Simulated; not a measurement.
# AlB2Ru3: one candidate of a structure search, part 2 of 4

The task: take a trial cell of AlB2Ru3 to zero force and stress.

DFT PBE, scalar-relativistic, plane waves, PAW. Earlier steps stand in the parts before.

**3. Rough relaxation on the coarse mesh**

Input file input.yaml:

```yaml
crystal:
  lattice:
    - [3.9364173, 0.0, 0.0]
    - [0.0, 3.9364173, 0.0]
    - [0.0, 0.0, 5.37478009]
  atoms:
    - { symbol: Al, position: [0.5, 0.5, 0.0] }
    - { symbol: B, position: [0.0, 0.5, 0.0] }
    - { symbol: B, position: [0.5, 0.0, 0.0] }
    - { symbol: Ru, position: [0.0, 0.0, 0.0] }
    - { symbol: Ru, position: [0.0, 0.0, 0.5] }
    - { symbol: Ru, position: [0.5, 0.5, 0.5] }
basis:
  ecutwfc: 420
kpoints:
  mp_grid: { grid: [4, 4, 4] }
hamiltonian:
  xc: pbe
scf:
  occupations: { method: gaussian, width: 0.1 }
  lower_state_search: "off"
output:
  forces: true
  stress: true
  eigenvalues: true
relax:
  adjacent_minimum: "off"
  f_tol: 0.04
  max_steps: 70
  cell: { stress_tol: 0.4 }
```

Started as:

```
$ dft run input.yaml --threads 1 --pin off --max-ram 2560MiB --backend cpu --events-out ev --progress --plain --runs-dir out
```

Standard output:

```text
Warning: RAYON_NUM_THREADS=1 ignored (pool sized by the plan → 1); use --threads N
Engine: dft, aarch64-unknown-linux-gnu
Pseudopotentials: kind: paw
Pseudopotential: Al, paw, valence charge 3, recommended cutoff 420 eV (normal), Al.paw
Pseudopotential: B, paw, valence charge 3, recommended cutoff 420 eV (normal), B.paw
Pseudopotential: Ru, paw, valence charge 16, recommended cutoff 420 eV (normal), Ru.paw
Functional definition: PBE
  parameter kappa = 0.804
  parameter beta = 0.06672455060314922
  exchange = pbe_x(kappa = kappa, mu = beta*pi^2/3)
  correlation = pbe_c(beta = beta)
Crystal: 6 atoms, lattice volume = 83.284 Å³
Basis set: ecut = 420 eV, 1625 PW (Γ), exchange–correlation on 54×54×72 points (8 copies of the dense FFT grid, shifted against one another)
Bands: 35, of which v1, the nominal top of the filled ones, is band 29 counted from 1 (28 counted from 0)
Symmetry: 16 space group operations
Space group: P4/mmm (ITA 123), of the structure as read, at distance tolerance 4.4e-5 Å
k-points: 18 of 64
Non-local potential: Al, projectors of the file, l = 0: 2, l = 1: 2, l = 2: 1
Non-local potential: B, projectors of the file, l = 0: 2, l = 1: 2, l = 2: 1
Non-local potential: Ru, projectors of the file, l = 0: 3, l = 1: 2, l = 2: 2, l = 3: 1
PAW form: soft (Blöchl's): semilocal exchange-correlation on the pseudo side does not see the compensation charge
PAW one-centre angular grid: Al, 110 points (default); XC on 64 Gauss nodes
PAW one-centre angular grid: B, 110 points (default); XC on 64 Gauss nodes
PAW one-centre angular grid: Ru, 590 points (default); XC on 64 Gauss nodes
Initial density: superposition of atomic densities (neutral atoms: chi_scale 0, normalization atom), corrected by the library's trained network
Initial wavefunctions: pseudopotential atomic-orbital guess
Functional: x = pbe(κ = 0.804, μ = 0.2195149727645171), c = pbe(β = 0.06672455060314922)
SCF iter   1: F=—  HF=-18477.230145 eV  |F-HF|=—  |Δ(HF+E_count)|=         —  Δρ=2.51e-2  dr2=1.12e0  ethr=1.77e-3  ⟨swp⟩=5.4  Hψ=2345  notcnv=0
preconditioner: auto → Kerker (q_TF=auto, 2.561 Å⁻¹)  [metal: Δε(μ)=0.034 eV  Ē_g=4.781 eV  σ=0.100 eV  W_gap=0.19  n_scr=28 (ndim 8)  ℏωp=23.4 eV  f_vac=0.000  D(μ)=6.78/eV (n_scr^D=82)]
SCF iter   2: F=—  HF=-18477.179785 eV  |F-HF|=—  |Δ(HF+E_count)|=   5.04e-2  Δρ=1.20e-2  dr2=3.17e-1  ethr=1.77e-3  ⟨swp⟩=1.0  Hψ=774  notcnv=0
SCF iter   3: F=—  HF=-18477.155285 eV  |F-HF|=—  |Δ(HF+E_count)|=   2.45e-2  Δρ=1.97e-3  dr2=9.90e-3  ethr=5.56e-4  ⟨swp⟩=1.1  Hψ=619  notcnv=0
SCF iter   4: F=—  HF=-18477.154011 eV  |F-HF|=—  |Δ(HF+E_count)|=   1.27e-3  Δρ=4.48e-4  dr2=2.33e-4  ethr=1.74e-5  ⟨swp⟩=1.4  Hψ=673  notcnv=0  defer=1
SCF iter   5: F=—  HF=-18477.153996 eV  |F-HF|=—  |Δ(HF+E_count)|=   1.44e-5  Δρ=1.47e-4  dr2=2.08e-5  ethr=4.09e-7  ⟨swp⟩=2.1  Hψ=961  notcnv=0  defer=1
SCF iter   6: F=—  HF=-18477.154253 eV  |F-HF|=—  |Δ(HF+E_count)|=   2.57e-4  Δρ=3.90e-5  dr2=1.43e-6  ethr=3.66e-8  ⟨swp⟩=2.2  Hψ=968  notcnv=0  defer=3
SCF iter   7: F=-18477.154254 eV  HF=-18477.154254 eV  |F-HF|=3.50e-8  |Δ(HF+E_count)|=   9.93e-8  Δρ=9.63e-6  dr2=9.21e-8  ethr=1.75e-10  ⟨swp⟩=7.3  Hψ=2646  notcnv=0
SCF 1 converged in 7 iterations: F = -18477.154254 eV  dr2 = 9.21e-8
relax step   1: F+E_penalty+E_count = -18477.15425354 eV  Δ(F+E_penalty+E_count) = +0.000e0 eV  max|allowed force component| = 2.925e-28 eV/Å  Δτ_max = 0.0000 Å  P = +8.715 GPa  Ω = 83.284 Å³  (7 SCF iters, dr2 threshold 1.00e-7 eV, accepted)
Crystal: 6 atoms, lattice volume = 84.625 Å³
Basis set: ecut = 420 eV, 1617 PW (Γ), exchange–correlation on 54×54×72 points (8 copies of the dense FFT grid, shifted against one another)
Initial density: handed on by an earlier stage of this run
Initial wavefunctions: those handed on with the density
iter 1 solved again at ethr=6.92e-4 eV; its pass at ethr=3.10e-3 eV (dr2=3.95e-1 eV) is discarded
SCF iter   1: F=—  HF=-18477.425031 eV  |F-HF|=—  |Δ(HF+E_count)|=         —  Δρ=1.50e-2  dr2=3.97e-1  ethr=6.92e-4  ⟨swp⟩=1.0  Hψ=2871  notcnv=0
preconditioner: auto → Kerker (q_TF=auto, 2.554 Å⁻¹)  [metal: Δε(μ)=0.023 eV  Ē_g=4.669 eV  σ=0.100 eV  W_gap=0.13  n_scr=28 (ndim 8)  ℏωp=23.2 eV  f_vac=0.000  D(μ)=8.27/eV (n_scr^D=98)]
SCF iter   2: F=—  HF=-18477.401466 eV  |F-HF|=—  |Δ(HF+E_count)|=   2.36e-2  Δρ=6.54e-3  dr2=8.60e-2  ethr=6.92e-4  ⟨swp⟩=1.0  Hψ=630  notcnv=0
SCF iter   3: F=—  HF=-18477.394231 eV  |F-HF|=—  |Δ(HF+E_count)|=   7.23e-3  Δρ=1.13e-3  dr2=8.25e-4  ethr=1.51e-4  ⟨swp⟩=1.0  Hψ=630  notcnv=0
SCF iter   4: F=—  HF=-18477.394111 eV  |F-HF|=—  |Δ(HF+E_count)|=   1.20e-4  Δρ=2.35e-4  dr2=7.12e-5  ethr=1.45e-6  ⟨swp⟩=2.1  Hψ=906  notcnv=0
SCF iter   5: F=—  HF=-18477.394358 eV  |F-HF|=—  |Δ(HF+E_count)|=   2.47e-4  Δρ=7.03e-5  dr2=4.09e-6  ethr=1.25e-7  ⟨swp⟩=2.2  Hψ=1035  notcnv=0
SCF iter   6: F=—  HF=-18477.394357 eV  |F-HF|=—  |Δ(HF+E_count)|=   6.55e-7  Δρ=2.09e-5  dr2=6.24e-7  ethr=1.05e-9  ⟨swp⟩=5.5  Hψ=2664  notcnv=0
SCF iter   7: F=-18477.394357 eV  HF=-18477.394357 eV  |F-HF|=2.29e-8  |Δ(HF+E_count)|=   4.90e-8  Δρ=7.16e-6  dr2=4.58e-8  ethr=1.05e-9  ⟨swp⟩=3.8  Hψ=1816  notcnv=0
SCF 2 converged in 7 iterations: F = -18477.394357 eV  dr2 = 4.58e-8
relax step   2: F+E_penalty+E_count = -18477.39435726 eV  Δ(F+E_penalty+E_count) = -2.401e-1 eV  max|allowed force component| = 2.072e-29 eV/Å  Δτ_max = 0.0000 Å  P = +3.749 GPa  Ω = 84.625 Å³  energy of the carried Pulay correction = -1.177e-3 eV  (7 SCF iters, dr2 threshold 6.00e-7 eV, accepted)
Crystal: 6 atoms, lattice volume = 83.556 Å³
iter 1 solved again at ethr=1.05e-3 eV; its pass at ethr=3.10e-3 eV (dr2=5.96e-1 eV) is discarded
SCF iter   1: F=—  HF=-18477.657202 eV  |F-HF|=—  |Δ(HF+E_count)|=         —  Δρ=2.04e-2  dr2=5.97e-1  ethr=1.05e-3  ⟨swp⟩=1.0  Hψ=3357  notcnv=0
preconditioner: auto → Kerker (q_TF=auto, 2.560 Å⁻¹)  [metal: Δε(μ)=0.010 eV  Ē_g=4.713 eV  σ=0.100 eV  W_gap=0.06  n_scr=28 (ndim 8)  ℏωp=23.3 eV  f_vac=0.000  D(μ)=10.39/eV (n_scr^D=138)]
SCF iter   2: F=—  HF=-18477.621064 eV  |F-HF|=—  |Δ(HF+E_count)|=   3.61e-2  Δρ=8.92e-3  dr2=1.35e-1  ethr=1.05e-3  ⟨swp⟩=1.0  Hψ=630  notcnv=0
SCF iter   3: F=—  HF=-18477.608357 eV  |F-HF|=—  |Δ(HF+E_count)|=   1.27e-2  Δρ=1.81e-3  dr2=2.40e-3  ethr=2.37e-4  ⟨swp⟩=1.1  Hψ=631  notcnv=0
SCF iter   4: F=—  HF=-18477.607844 eV  |F-HF|=—  |Δ(HF+E_count)|=   5.12e-4  Δρ=4.79e-4  dr2=2.07e-4  ethr=4.20e-6  ⟨swp⟩=2.0  Hψ=884  notcnv=0
SCF iter   5: F=—  HF=-18477.607991 eV  |F-HF|=—  |Δ(HF+E_count)|=   1.47e-4  Δρ=1.23e-4  dr2=1.73e-5  ethr=3.62e-7  ⟨swp⟩=2.0  Hψ=1084  notcnv=0
SCF iter   6: F=—  HF=-18477.607989 eV  |F-HF|=—  |Δ(HF+E_count)|=   2.23e-6  Δρ=3.75e-5  dr2=1.79e-6  ethr=3.04e-8  ⟨swp⟩=2.2  Hψ=890  notcnv=0
SCF iter   7: F=-18477.607989 eV  HF=-18477.607989 eV  |F-HF|=2.11e-8  |Δ(HF+E_count)|=   9.76e-8  Δρ=1.01e-5  dr2=9.28e-8  ethr=1.05e-9  ⟨swp⟩=5.3  Hψ=2291  notcnv=0
SCF 3 converged in 7 iterations: F = -18477.607989 eV  dr2 = 9.28e-8
relax step   3: F+E_penalty+E_count = -18477.60798911 eV  Δ(F+E_penalty+E_count) = -2.136e-1 eV  max|allowed force component| = 5.399e-30 eV/Å  Δτ_max = 0.0000 Å  P = +3.043 GPa  Ω = 83.556 Å³  energy of the carried Pulay correction = -9.886e-4 eV  (7 SCF iters, dr2 threshold 6.00e-7 eV, accepted)
Crystal: 6 atoms, lattice volume = 83.948 Å³
Basis set: ecut = 420 eV, 1635 PW (Γ), exchange–correlation on 54×54×72 points (8 copies of the dense FFT grid, shifted against one another)
iter 1 solved again at ethr=1.22e-3 eV; its pass at ethr=3.10e-3 eV (dr2=6.95e-1 eV) is discarded
SCF iter   1: F=—  HF=-18477.709157 eV  |F-HF|=—  |Δ(HF+E_count)|=         —  Δρ=2.53e-2  dr2=6.97e-1  ethr=1.22e-3  ⟨swp⟩=1.0  Hψ=3300  notcnv=0
preconditioner: auto → Kerker (q_TF=auto, 2.558 Å⁻¹)  [metal: Δε(μ)=0.025 eV  Ē_g=4.757 eV  σ=0.100 eV  W_gap=0.14  n_scr=26 (ndim 8)  ℏωp=23.3 eV  f_vac=0.000  D(μ)=7.10/eV (n_scr^D=80)]
SCF iter   2: F=—  HF=-18477.654385 eV  |F-HF|=—  |Δ(HF+E_count)|=   5.48e-2  Δρ=1.09e-2  dr2=1.63e-1  ethr=1.22e-3  ⟨swp⟩=1.0  Hψ=630  notcnv=0
SCF iter   3: F=—  HF=-18477.634277 eV  |F-HF|=—  |Δ(HF+E_count)|=   2.01e-2  Δρ=1.90e-3  dr2=4.90e-3  ethr=2.87e-4  ⟨swp⟩=1.1  Hψ=631  notcnv=0
SCF iter   4: F=—  HF=-18477.633482 eV  |F-HF|=—  |Δ(HF+E_count)|=   7.96e-4  Δρ=4.08e-4  dr2=2.03e-4  ethr=8.59e-6  ⟨swp⟩=1.9  Hψ=775  notcnv=0
SCF iter   5: F=—  HF=-18477.633374 eV  |F-HF|=—  |Δ(HF+E_count)|=   1.07e-4  Δρ=1.04e-4  dr2=1.14e-5  ethr=3.57e-7  ⟨swp⟩=2.0  Hψ=894  notcnv=0
SCF iter   6: F=—  HF=-18477.633373 eV  |F-HF|=—  |Δ(HF+E_count)|=   1.89e-6  Δρ=2.72e-5  dr2=8.53e-7  ethr=2.00e-8  ⟨swp⟩=2.0  Hψ=1066  notcnv=0
SCF iter   7: F=-18477.633373 eV  HF=-18477.633373 eV  |F-HF|=2.89e-8  |Δ(HF+E_count)|=   1.57e-9  Δρ=9.42e-6  dr2=8.82e-8  ethr=1.05e-9  ⟨swp⟩=5.3  Hψ=2297  notcnv=0
SCF 4 converged in 7 iterations: F = -18477.633373 eV  dr2 = 8.82e-8
relax step   4: F+E_penalty+E_count = -18477.63337255 eV  Δ(F+E_penalty+E_count) = -2.538e-2 eV  max|allowed force component| = 5.391e-30 eV/Å  Δτ_max = 0.0000 Å  P = +1.661 GPa  Ω = 83.948 Å³  energy of the carried Pulay correction = -1.840e-3 eV  (7 SCF iters, dr2 threshold 6.00e-7 eV, accepted)
Crystal: 6 atoms, lattice volume = 86.374 Å³
Basis set: ecut = 420 eV, 1681 PW (Γ), exchange–correlation on 54×54×72 points (8 copies of the dense FFT grid, shifted against one another)
iter 1 solved again at ethr=4.52e-4 eV; its pass at ethr=3.10e-3 eV (dr2=2.58e-1 eV) is discarded
SCF iter   1: F=—  HF=-18477.686402 eV  |F-HF|=—  |Δ(HF+E_count)|=         —  Δρ=1.55e-2  dr2=2.57e-1  ethr=4.52e-4  ⟨swp⟩=1.0  Hψ=2955  notcnv=0
preconditioner: auto → Kerker (q_TF=auto, 2.546 Å⁻¹)  [metal: Δε(μ)=0.055 eV  Ē_g=4.570 eV  σ=0.100 eV  W_gap=0.29  n_scr=28 (ndim 8)  ℏωp=23.0 eV  f_vac=0.000  D(μ)=9.64/eV (n_scr^D=134)]
SCF iter   2: F=—  HF=-18477.668512 eV  |F-HF|=—  |Δ(HF+E_count)|=   1.79e-2  Δρ=6.14e-3  dr2=5.79e-2  ethr=4.52e-4  ⟨swp⟩=1.0  Hψ=630  notcnv=0
SCF iter   3: F=—  HF=-18477.662931 eV  |F-HF|=—  |Δ(HF+E_count)|=   5.58e-3  Δρ=1.38e-3  dr2=2.48e-3  ethr=1.02e-4  ⟨swp⟩=1.1  Hψ=632  notcnv=0
SCF iter   4: F=—  HF=-18477.662497 eV  |F-HF|=—  |Δ(HF+E_count)|=   4.33e-4  Δρ=2.62e-4  dr2=6.42e-5  ethr=4.35e-6  ⟨swp⟩=2.1  Hψ=891  notcnv=0
SCF iter   5: F=—  HF=-18477.662509 eV  |F-HF|=—  |Δ(HF+E_count)|=   1.14e-5  Δρ=8.56e-5  dr2=9.51e-6  ethr=1.13e-7  ⟨swp⟩=2.0  Hψ=1116  notcnv=0
SCF iter   6: F=—  HF=-18477.662508 eV  |F-HF|=—  |Δ(HF+E_count)|=   1.03e-6  Δρ=3.05e-5  dr2=1.02e-6  ethr=1.67e-8  ⟨swp⟩=2.0  Hψ=843  notcnv=0
SCF iter   7: F=-18477.662508 eV  HF=-18477.662508 eV  |F-HF|=1.66e-8  |Δ(HF+E_count)|=   6.76e-8  Δρ=8.08e-6  dr2=7.28e-8  ethr=1.05e-9  ⟨swp⟩=4.8  Hψ=2116  notcnv=0
SCF 5 converged in 7 iterations: F = -18477.662508 eV  dr2 = 7.28e-8
relax step   5: F+E_penalty+E_count = -18477.66250772 eV  Δ(F+E_penalty+E_count) = -2.914e-2 eV  max|allowed force component| = 1.240e-28 eV/Å  Δτ_max = 0.0000 Å  P = -2.742 GPa  Ω = 86.374 Å³  energy of the carried Pulay correction = -3.104e-3 eV  (7 SCF iters, dr2 threshold 6.00e-7 eV, accepted)
Crystal: 6 atoms, lattice volume = 84.725 Å³
Basis set: ecut = 420 eV, 1641 PW (Γ), exchange–correlation on 54×54×72 points (8 copies of the dense FFT grid, shifted against one another)
iter 1 solved again at ethr=1.29e-4 eV; its pass at ethr=3.10e-3 eV (dr2=7.36e-2 eV) is discarded
SCF iter   1: F=—  HF=-18477.688768 eV  |F-HF|=—  |Δ(HF+E_count)|=         —  Δρ=6.69e-3  dr2=7.26e-2  ethr=1.29e-4  ⟨swp⟩=1.0  Hψ=2970  notcnv=0
preconditioner: auto → Kerker (q_TF=auto, 2.554 Å⁻¹)  [metal: Δε(μ)=0.009 eV  Ē_g=4.666 eV  σ=0.100 eV  W_gap=0.05  n_scr=26 (ndim 8)  ℏωp=23.2 eV  f_vac=0.000  D(μ)=9.57/eV (n_scr^D=138)]
SCF iter   2: F=—  HF=-18477.683931 eV  |F-HF|=—  |Δ(HF+E_count)|=   4.84e-3  Δρ=2.67e-3  dr2=1.54e-2  ethr=1.27e-4  ⟨swp⟩=1.0  Hψ=630  notcnv=0
SCF iter   3: F=—  HF=-18477.682508 eV  |F-HF|=—  |Δ(HF+E_count)|=   1.42e-3  Δρ=6.18e-4  dr2=5.99e-4  ethr=2.70e-5  ⟨swp⟩=1.1  Hψ=631  notcnv=0
SCF iter   4: F=—  HF=-18477.682423 eV  |F-HF|=—  |Δ(HF+E_count)|=   8.54e-5  Δρ=1.51e-4  dr2=1.79e-5  ethr=1.05e-6  ⟨swp⟩=2.1  Hψ=881  notcnv=0
SCF iter   5: F=—  HF=-18477.682421 eV  |F-HF|=—  |Δ(HF+E_count)|=   2.39e-6  Δρ=4.07e-5  dr2=1.50e-6  ethr=3.13e-8  ⟨swp⟩=2.0  Hψ=969  notcnv=0
SCF iter   6: F=-18477.682420 eV  HF=-18477.682420 eV  |F-HF|=2.41e-9  |Δ(HF+E_count)|=   1.12e-7  Δρ=1.06e-5  dr2=8.79e-8  ethr=1.05e-9  ⟨swp⟩=4.8  Hψ=2293  notcnv=0
SCF 6 converged in 6 iterations: F = -18477.682420 eV  dr2 = 8.79e-8
relax step   6: F+E_penalty+E_count = -18477.68242048 eV  Δ(F+E_penalty+E_count) = -1.991e-2 eV  max|allowed force component| = 1.574e-29 eV/Å  Δτ_max = 0.0000 Å  P = +0.020 GPa  Ω = 84.725 Å³  energy of the carried Pulay correction = -2.128e-3 eV  (6 SCF iters, dr2 threshold 6.00e-7 eV, accepted)
Basis set: ecut = 420 eV, 1641 PW (Γ), exchange–correlation on 60×60×72 points (8 copies of the dense FFT grid, shifted against one another)
Initial wavefunctions: pseudopotential atomic-orbital guess (no wavefunctions were taken with the density)
iter 1 solved again at ethr=3.34e-7 eV; its pass at ethr=3.10e-3 eV (dr2=1.90e-4 eV) is discarded
SCF iter   1: F=—  HF=-18477.687357 eV  |F-HF|=—  |Δ(HF+E_count)|=         —  Δρ=4.60e-4  dr2=1.53e-5  ethr=3.34e-7  ⟨swp⟩=3.0  Hψ=3802  notcnv=0
preconditioner: auto → Kerker (q_TF=auto, 2.554 Å⁻¹)  [metal: Δε(μ)=0.056 eV  Ē_g=4.666 eV  σ=0.100 eV  W_gap=0.31  n_scr=26 (ndim 8)  ℏωp=23.2 eV  f_vac=0.000  D(μ)=9.49/eV (n_scr^D=134)]
SCF iter   2: F=—  HF=-18477.687861 eV  |F-HF|=—  |Δ(HF+E_count)|=   5.05e-4  Δρ=2.32e-4  dr2=3.31e-6  ethr=2.68e-8  ⟨swp⟩=2.2  Hψ=835  notcnv=0
SCF iter   3: F=—  HF=-18477.687961 eV  |F-HF|=—  |Δ(HF+E_count)|=   1.00e-4  Δρ=2.65e-5  dr2=6.78e-8  ethr=5.80e-9  ⟨swp⟩=2.0  Hψ=902  notcnv=0
SCF iter   4: F=—  HF=-18477.687962 eV  |F-HF|=—  |Δ(HF+E_count)|=   9.43e-7  Δρ=2.76e-6  dr2=4.12e-9  ethr=1.19e-10  ⟨swp⟩=2.1  Hψ=984  notcnv=0
iter 5 did not close the SCF: its close was put off for the readings that it lacked (scf_convergence_deferred on its scf_iter line)
SCF iter   5: F=-18477.687962 eV  HF=-18477.687962 eV  |F-HF|=7.28e-11  |Δ(HF+E_count)|=   2.56e-9  Δρ=6.82e-7  dr2=3.88e-10  ethr=7.23e-12  ⟨swp⟩=1.8  Hψ=856  notcnv=0
SCF iter   6: F=-18477.687962 eV  HF=-18477.687962 eV  |F-HF|=7.28e-12  |Δ(HF+E_count)|=  1.20e-10  Δρ=2.01e-7  dr2=4.32e-11  ethr=1.00e-12  ⟨swp⟩=2.0  Hψ=1839  notcnv=0
SCF 7 converged in 6 iterations: F = -18477.687962 eV  dr2 = 4.32e-11
relax step   7: F+E_penalty+E_count = -18477.68796238 eV  Δ(F+E_penalty+E_count) = -5.542e-3 eV  max|allowed force component| = 1.060e-29 eV/Å  Δτ_max = 0.0000 Å  P = +0.118 GPa  Ω = 84.725 Å³  stress off target by 2.45e-1 GPa  SCF on the basis re-selected at this cell (its energy is not comparable with the rows above)  (6 SCF iters)
basis re-selected at this cell: Δ(F+E_penalty+E_count) = -5.542e-3 eV, ΔP = +0.098 GPa vs the last step (what re-selecting the basis moved, of the pressure what is left beyond the Pulay correction that the steps carried, after the strain that the cell walked since its last selection, with what the two solves' SCF thresholds leave and, on support functions, any second-order correction that the steps lacked; it is no measure of the basis error at this ecutwfc). The dense FFT grid was sized anew with the basis: this SCF ran on 30×30×36 points, the steps before it on 27×27×36, so part of this shift can come from that change (see relax.cell in the input reference). This SCF's stress stands 2.45e-1 GPa from its target on what of the cell is left free (relax.cell.stress_tol is 4.00e-1 GPa) and its largest allowed force component is 1.06e-29 eV/Å (relax.f_tol is 4.00e-2 eV/Å): within both
SCF converged after 6 iterations
Free energy (F): -18477.687962 eV
Harris-Foulkes:  -18477.687962 eV  (|F-HF|=7.28e-12)
Internal energy: -18477.640502 eV  (E = F + TS)
E sigma→0 (E₀):  -18477.664232 eV
Entropy (-TS):   -0.047460 eV (-7.910 meV/atom)
Fermi energy:    13.558730 eV
--- Per-component energies (eV) ---
  E_band       = -532.964182
  E_kinetic    = 1655.674346
  E_local      = -5886.990964  (includes V_loc(G=0)·N_el)
  E_nonlocal   = 1075.119030
  E_hartree    = 2058.164041
  E_xc         = -668.979063
  E_vxc        = -813.703627  (∫ρ·V_xc dr)
  E_paw        = -11010.405613  (= ΣΔE_a)
  E_vpaw       = -679.390242  (= ΣTr[D̂ρ^β])
  E_aug_tail   = -0.000527  (compensation charges beyond the density's cutoff)
  E_ewald      = -5700.221752
  E_smearing   = -0.047460  (= −TS)
  E_closure    = -0.000000  (closes the sum)
  Σ components = -18477.687962   (vs F -18477.687962, Δ=0.00e0)
--- Forces (eV/Å), atoms counted from 1 ---
  atom   1  Al    -0.00000000     0.00000000     0.00000000
  atom   2  B      0.00000000     0.00000000     0.00000000
  atom   3  B     -0.00000000    -0.00000000     0.00000000
  atom   4  Ru     0.00000000     0.00000000     0.00000000
  atom   5  Ru     0.00000000     0.00000000     0.00000000
  atom   6  Ru     0.00000000     0.00000000     0.00000000
  max |Σ_I F_I| component: 1.21e-29 eV/Å
--- Stress (GPa, compression-positive) ---
        0.055105       0.000000       0.000000
        0.000000       0.055105       0.000000
        0.000000       0.000000       0.244706
  P = ⅓ Tr σ = 0.1183 GPa (1.183 kbar)
--- Band table (eV; the first three rows and the last of 18) ---
  k-point 0: bands = ["-59.5848", "-58.7598", "-58.2558", "-29.9803", "-29.6793", "-29.6793", "-28.6823", "-28.6823", "-28.5457", "-28.3139", "-28.3139", "-28.1864", "2.7617", "6.2992", "8.6445", "9.7027", "9.7027", "9.9763", "9.9763", "10.3348", "10.3669", "10.5620", "11.0499", "11.4788", "11.8523", "12.7943", "12.7943", "14.2637", "14.4508", "14.4508", "15.0996", "15.1914", "15.5118", "15.5118", "16.3210"]
  k-point 1: bands = ["-59.5800", "-58.7653", "-58.2557", "-29.8142", "-29.6766", "-29.6766", "-28.7309", "-28.6855", "-28.6855", "-28.3140", "-28.3140", "-28.1877", "2.9262", "6.3681", "8.6935", "9.4605", "9.4605", "9.7095", "10.4467", "10.4467", "10.5136", "10.7017", "10.8973", "11.2981", "12.8329", "13.2010", "13.2010", "13.5358", "13.5358", "14.2742", "15.1908", "15.5764", "15.8610", "15.8610", "16.2906"]
  k-point 2: bands = ["-59.5752", "-58.7708", "-58.2556", "-29.6738", "-29.6738", "-29.5524", "-29.0119", "-28.6886", "-28.6886", "-28.3141", "-28.3141", "-28.1890", "3.1118", "6.4426", "8.0435", "9.3100", "9.3100", "10.3934", "10.8696", "10.8771", "10.9085", "11.0983", "11.0983", "11.3304", "12.2608", "12.5496", "12.5496", "13.6358", "13.6358", "14.2860", "15.1904", "15.9495", "16.0599", "16.0599", "16.0736"]
  k-point 17: bands = ["-59.5754", "-58.7702", "-58.2561", "-29.6723", "-29.6723", "-29.5515", "-29.0110", "-28.7017", "-28.7017", "-28.3061", "-28.3061", "-28.1891", "5.8313", "6.3208", "6.3208", "8.4138", "8.7406", "9.5056", "9.5056", "10.6364", "11.1160", "11.3080", "11.8820", "12.0688", "12.3032", "12.3032", "13.0229", "13.2102", "13.4728", "13.5283", "13.5283", "14.9608", "14.9608", "15.3967", "16.9027"]
--- Relaxed structure (6 steps of the walk, 6 accepted, 1 SCFs on fresh bases) ---
  F+E_penalty+E_count = -18477.68796238 eV   max|allowed force component| = 1.060e-29 eV/Å   (the final SCF, on the basis selected at the relaxed cell)
  cell:  # Å, volume = 84.7250 Å³
    - [4.173508483654879, -1.0416101743150904e-33, 0.0]
    - [-6.944067828767269e-34, 4.173508483654879, 0.0]
    - [0.0, 0.0, 4.86417296064442]
  atoms:
    - { symbol: Al, position: [0.5, 0.5, 0.0] }
    - { symbol: B, position: [-6.756305550644823e-34, 0.5, 0.0] }
    - { symbol: B, position: [0.5, -7.628754794113597e-35, 0.0] }
    - { symbol: Ru, position: [2.2109055125654483e-34, -1.0266169812704855e-34, 0.0] }
    - { symbol: Ru, position: [2.180326787712216e-34, 2.895104481156513e-34, 0.49999999999999994] }
    - { symbol: Ru, position: [0.5, 0.5, 0.49999999999999994] }
```

Wall time 20 s (1 thread of Arm Neoverse V2, shared host); peak memory 0.36 GiB.

Step by step:

| step | E - E(step 1) (eV/cell) | largest force component (eV/Å) | pressure (GPa) | volume (Å³) |
| --- | --- | --- | --- | --- |
| 1 | 0.0000 | 0.0000 | 8.72 | 83.28 |
| 2 | -0.2401 | 0.0000 | 3.75 | 84.62 |
| 3 | -0.4537 | 0.0000 | 3.04 | 83.56 |
| 4 | -0.4791 | 0.0000 | 1.66 | 83.95 |
| 5 | -0.5083 | 0.0000 | -2.74 | 86.37 |
| 6 | -0.5282 | 0.0000 | 0.02 | 84.72 |
| 7 | -0.5337 | 0.0000 | 0.12 | 84.72 |

Step 1 is the start. Step 7 repeats the geometry before it on a plane-wave basis chosen anew for that cell, so its energy need not be comparable with the rows above.

|  | before | after | change |
| --- | --- | --- | --- |
| a (Å) | 3.936 | 4.174 | +6.0 % |
| b (Å) | 3.936 | 4.174 | +6.0 % |
| c (Å) | 5.375 | 4.864 | -9.5 % |
| volume (Å³/atom) | 13.88 | 14.12 | +1.7 % |
| shortest distance (Å) | 1.968 | 2.087 | +6.0 % |
| space group (0.01 Å) | P4/mmm | P4/mmm | same |

Forces and stress were held to the start's 16 operations: a distortion of lower symmetry was not tested.

[end of part 2 of 4]
